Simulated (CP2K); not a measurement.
# C2H3I (vinyl iodide): PBE0/TZV2P-MOLOPT-PBE0-GTH (core potential)

Aim: the vertical ionisation energy of C2H3I (vinyl iodide) at PBE0/TZV2P-MOLOPT-PBE0-GTH (core potential), from 2 runs. 

Program for the calculation: CP2K 2026.2.

1 further run of the same task is left out (it didn't finish).

## Step 1: The system as given

The species is C2H3I (6 atoms), meant as a singlet with charge 0. As SMILES, `C=CI`. The shape is that of a PBE0-D4/def2-TZVP optimisation.

Bond lengths: C1–C2 1.320 Å, C2–I3 2.078 Å, C1–H4 1.083 Å, C1–H5 1.086 Å, C2–H6 1.082 Å. Angles: C1–C2–I3 123.7°, C1–C2–H6 123.5°, I3–C2–H6 112.8°, C2–C1–H4 122.8°, C2–C1–H5 119.6°, H4–C1–H5 117.7°.

## Step 2: A single-point energy at PBE0/TZV2P-MOLOPT-PBE0-GTH (core potential)

Contents of job.inp:

```
&GLOBAL
  PROJECT_NAME job
  RUN_TYPE ENERGY
  PRINT_LEVEL MEDIUM
&END GLOBAL

&FORCE_EVAL
  METHOD QS
  &DFT
    BASIS_SET_FILE_NAME BASIS_MOLOPT_UZH
    BASIS_SET_FILE_NAME BASIS_ADMM_UZH
    POTENTIAL_FILE_NAME POTENTIAL_UZH
    &QS
      METHOD GPW
      EPS_DEFAULT 1.0E-10
    &END QS
    &MGRID
      CUTOFF 400
      REL_CUTOFF 50
      NGRIDS 4
    &END MGRID
    &POISSON
      PERIODIC NONE
      POISSON_SOLVER MULTIPOLE
    &END POISSON
    &SCF
      SCF_GUESS ATOMIC
      EPS_SCF 1.0E-06
      MAX_SCF 80
      ADDED_MOS 10
      &DIAGONALIZATION
        ALGORITHM STANDARD
      &END DIAGONALIZATION
      &MIXING
        METHOD DIRECT_P_MIXING
        ALPHA 0.4
      &END MIXING
    &END SCF
    &XC
      &XC_FUNCTIONAL
        &PBE
          SCALE_X 0.75
          SCALE_C 1.0
        &END PBE
      &END XC_FUNCTIONAL
      &HF
        FRACTION 0.25
        &SCREENING
          EPS_SCHWARZ 1.0E-09
        &END SCREENING
        &MEMORY
          MAX_MEMORY 1050
        &END MEMORY
      &END HF
    &END XC
    &AUXILIARY_DENSITY_MATRIX_METHOD
      ADMM_TYPE ADMMS
      EXCH_CORRECTION_FUNC PBEX
    &END AUXILIARY_DENSITY_MATRIX_METHOD
    &PRINT
      &MOMENTS
        PERIODIC F
        REFERENCE COM
        MAX_MOMENT 1
      &END MOMENTS
      &MO ON
        ENERGIES T
        OCCUPATION_NUMBERS T
        NDIGITS 6
        &EACH
          QS_SCF 0
        &END EACH
        ADD_LAST NUMERIC
      &END MO
      &HIRSHFELD OFF
      &END HIRSHFELD
    &END PRINT
  &END DFT
  &SUBSYS
    &CELL
      ABC 10.2 9.3 9.2
      PERIODIC NONE
    &END CELL
    &COORD
      C      4.232550     4.877195     4.166715
      C      5.228390     4.959845     5.028595
      I      6.700070     3.506765     5.232795
      H      4.106740     4.037305     3.494645
      H      3.499930     5.676675     4.116815
      H      5.365440     5.793235     5.705355
    &END COORD
    &KIND C
      BASIS_SET ORB TZV2P-MOLOPT-PBE0-GTH-q4
      BASIS_SET AUX_FIT admm-tzp-q4
      POTENTIAL GTH-PBE0-q4
    &END KIND
    &KIND I
      BASIS_SET ORB TZV2P-MOLOPT-PBE0-GTH-q7
      BASIS_SET AUX_FIT admm-tzp-q7
      POTENTIAL GTH-PBE0-q7
    &END KIND
    &KIND H
      BASIS_SET ORB TZV2P-MOLOPT-PBE0-GTH-q1
      BASIS_SET AUX_FIT admm-tzp-q1
      POTENTIAL GTH-PBE0-q1
    &END KIND
  &END SUBSYS
&END FORCE_EVAL
```

Launch:

```console
$ OMP_NUM_THREADS=1 cp2k.psmp job.inp > job.out
```

What it wrote (excerpt; [...] marks lines left out):

```text
CP2K| version string:                                       CP2K version 2026.2
[...]
 GLOBAL| Method name                                                        CP2K
[...]
 GLOBAL| Run type                                                         ENERGY
[...]
 DFT| Spin restricted Kohn-Sham (RKS) calculation                            RKS
 DFT| Multiplicity                                                             1
[...]
 DFT| Charge                                                                   0
[...]
 FUNCTIONAL| PBE:
 QS| Method:                                                                 GPW
[...]
 QS| Density cutoff [a.u.]:                                                200.0
[...]
 QS| Relative density cutoff [a.u.]:                                        25.0
[...]
                             - Atoms:                                          6
[...]
                             - Spherical basis functions:                    129
[...]
 Number of electrons:                                                         18
[...]
     1 P_Mix/Diag. 0.40E+00    3.2     1.61738531       -22.7999621384 -2.28E+01
[...]
    15 DIIS/Diag.  0.12E-05    2.4     0.00000096       -24.6384719292 -9.09E-12
  *** SCF run converged in    15 steps ***
[...]
  Overlap energy of the core charge distribution:               0.00000266541447
  Self energy of the core charge distribution:                -55.60303758775390
  Core Hamiltonian energy:                                     14.66275899837021
  Hartree energy:                                              23.05379483095436
  Exchange-correlation energy:                                 -5.21853432432596
  Hartree-Fock Exchange energy:                                -1.53345651181100
  Total energy:                                               -24.63847192915182
[...]
                     Mulliken Population Analysis
 #  Atom  Element  Kind  Atomic population                           Net charge
       1     C        1          4.079020                             -0.079020
       2     C        1          4.123344                             -0.123344
       3     I        2          7.045065                             -0.045065
       4     H        3          0.920392                              0.079608
       5     H        3          0.927560                              0.072440
       6     H        3          0.904620                              0.095380
 # Total charge                             18.000000                 -0.000000
[...]
  Dipole moment [Debye]
    X= -0.1140711E+01 Y=  0.9392053E+00 Z= -0.2959871E+00  Total=      1.5069629
 ENERGY| Total FORCE_EVAL ( QS ) energy [hartree]            -24.638471929151819
[...]
```

Run time: 38 s. Hardware: 1 thread of Arm Neoverse V1, shared host; peak memory 0.88 GiB.

## Step 3: The doublet cation

Contents of run.inp:

```
&GLOBAL
  PROJECT_NAME run
  RUN_TYPE ENERGY
  PRINT_LEVEL MEDIUM
&END

&FORCE_EVAL
  METHOD Quickstep
  &DFT
    BASIS_SET_FILE_NAME BASIS_MOLOPT_UZH
    BASIS_SET_FILE_NAME BASIS_ADMM_UZH
    POTENTIAL_FILE_NAME POTENTIAL_UZH
    CHARGE 1
    MULTIPLICITY 2
    UNRESTRICTED_KOHN_SHAM T
    &QS
      METHOD GPW
      EPS_DEFAULT 1.0E-10
    &END
    &MGRID
      CUTOFF 400
      REL_CUTOFF 50
      NGRIDS 4
    &END
    &POISSON
      PERIODIC NONE
      POISSON_SOLVER MULTIPOLE
    &END
    ! SCF settings
    &SCF
      SCF_GUESS ATOMIC
      EPS_SCF 1.0E-06
      MAX_SCF 30
      &OT ON
        MINIMIZER CG
        PRECONDITIONER FULL_SINGLE_INVERSE
      &END
      &OUTER_SCF
        EPS_SCF 1.0E-06
        MAX_SCF 8
      &END
    &END
    &XC
      &XC_FUNCTIONAL
        &PBE
          SCALE_X 0.75
          SCALE_C 1.0
        &END
      &END
      &HF
        FRACTION 0.25
        &SCREENING
          EPS_SCHWARZ 1.0E-09
          SCREEN_ON_INITIAL_P F
        &END
        &INTERACTION_POTENTIAL
          POTENTIAL_TYPE COULOMB
        &END
        &MEMORY
          MAX_MEMORY 1050
        &END
      &END
    &END
    &AUXILIARY_DENSITY_MATRIX_METHOD
      ADMM_TYPE ADMMS
      EXCH_CORRECTION_FUNC PBEX
    &END
    ! extra output
    &PRINT
      &MOMENTS
        PERIODIC F
        REFERENCE COM
        MAX_MOMENT 1
      &END
      &MO_CUBES
        NLUMO 5
        NHOMO -1
        WRITE_CUBE F
      &END
      &HIRSHFELD OFF
      &END
    &END
  &END
  &SUBSYS
    ! box in angstrom
    &CELL
      ABC [angstrom] 10.2 9.3 9.2
      PERIODIC NONE
    &END
    &COORD
      C     -0.622970     0.068690    -0.457440
      C      0.372870     0.151340     0.404440
      I      1.844550    -1.301740     0.608640
      H     -0.748780    -0.771200    -1.129510
      H     -1.355590     0.868170    -0.507340
      H      0.509920     0.984730     1.081200
    &END
    &TOPOLOGY
      &CENTER_COORDINATES
      &END
    &END
    &KIND C
      BASIS_SET ORB TZV2P-MOLOPT-PBE0-GTH-q4
      BASIS_SET AUX_FIT admm-tzp-q4
      POTENTIAL GTH-PBE0-q4
    &END
    &KIND I
      BASIS_SET ORB TZV2P-MOLOPT-PBE0-GTH-q7
      BASIS_SET AUX_FIT admm-tzp-q7
      POTENTIAL GTH-PBE0-q7
    &END
    &KIND H
      BASIS_SET ORB TZV2P-MOLOPT-PBE0-GTH-q1
      BASIS_SET AUX_FIT admm-tzp-q1
      POTENTIAL GTH-PBE0-q1
    &END
  &END
&END
```

Launch:

```console
$ OMP_NUM_THREADS=1 cp2k.psmp -i run.inp -o run.out
```

What it wrote (excerpt; [...] marks lines left out):

```text
CP2K| version string:                                       CP2K version 2026.2
[...]
 GLOBAL| Method name                                                        CP2K
[...]
 GLOBAL| Run type                                                         ENERGY
[...]
 DFT| Spin unrestricted (spin-polarized) Kohn-Sham calculation               UKS
 DFT| Multiplicity                                                             2
[...]
 DFT| Charge                                                                   1
[...]
 FUNCTIONAL| PBE:
 QS| Method:                                                                 GPW
[...]
 QS| Density cutoff [a.u.]:                                                200.0
[...]
 QS| Relative density cutoff [a.u.]:                                        25.0
[...]
                             - Atoms:                                          6
[...]
                             - Spherical basis functions:                    129
[...]
 Number of electrons:                                                          9
[...]
     1 OT CG       0.80E-01    6.5     0.05947329       -22.2451204099 -2.22E+01
[...]
    13 OT CG       0.39E+00    5.8     0.00000090       -24.2996578881 -1.82E-09
  *** SCF run converged in    13 steps ***
[...]
  Overlap energy of the core charge distribution:               0.00000266541447
  Self energy of the core charge distribution:                -55.60303758775390
  Core Hamiltonian energy:                                     14.39007490807695
  Hartree energy:                                              23.37652436162931
  Exchange-correlation energy:                                 -4.99691342113115
  Hartree-Fock Exchange energy:                                -1.46630881435543
  Total energy:                                               -24.29965788811974
[...]
  Dipole moment [Debye]
    X= -0.3525165E+01 Y=  0.2422842E+01 Z= -0.1214719E+01  Total=      4.4466272
[...]
 HOMO - LUMO gap [eV] :    2.585169
 ENERGY| Total FORCE_EVAL ( QS ) energy [hartree]            -24.299657888119743
[...]
```

Wall time 7.1 min (1 thread of Arm Neoverse V1, shared host); peak memory 1.2 GiB.

## Step 4: What came out

Level: PBE0/TZV2P-MOLOPT-PBE0-GTH (core potential).

| quantity | value |
| --- | --- |
| singlet C2H3I: total energy | -24.63847 Eh |
| singlet C2H3I: dipole moment | 1.51 D |
| singlet C2H3I: HOMO energy | -7.07 eV |
| singlet C2H3I: LUMO energy | -0.67 eV |
| singlet C2H3I: HOMO–LUMO gap | 6.41 eV |
| doublet cation: total energy | -24.29966 Eh |
| doublet cation: HOMO energy (highest over α and β) | -13.94 eV |
| doublet cation: LUMO energy (lowest over α and β) | -11.35 eV |
| doublet cation: ⟨S²⟩ | 0.764 |
| vertical ionisation energy (to the doublet cation) | 9.220 eV |

**Reading.** The vertical ionisation energy comes to 9.22 eV (213 kcal/mol). −ε(HOMO) before ionisation, 7.07 eV, is 2.15 eV below this ionisation energy.
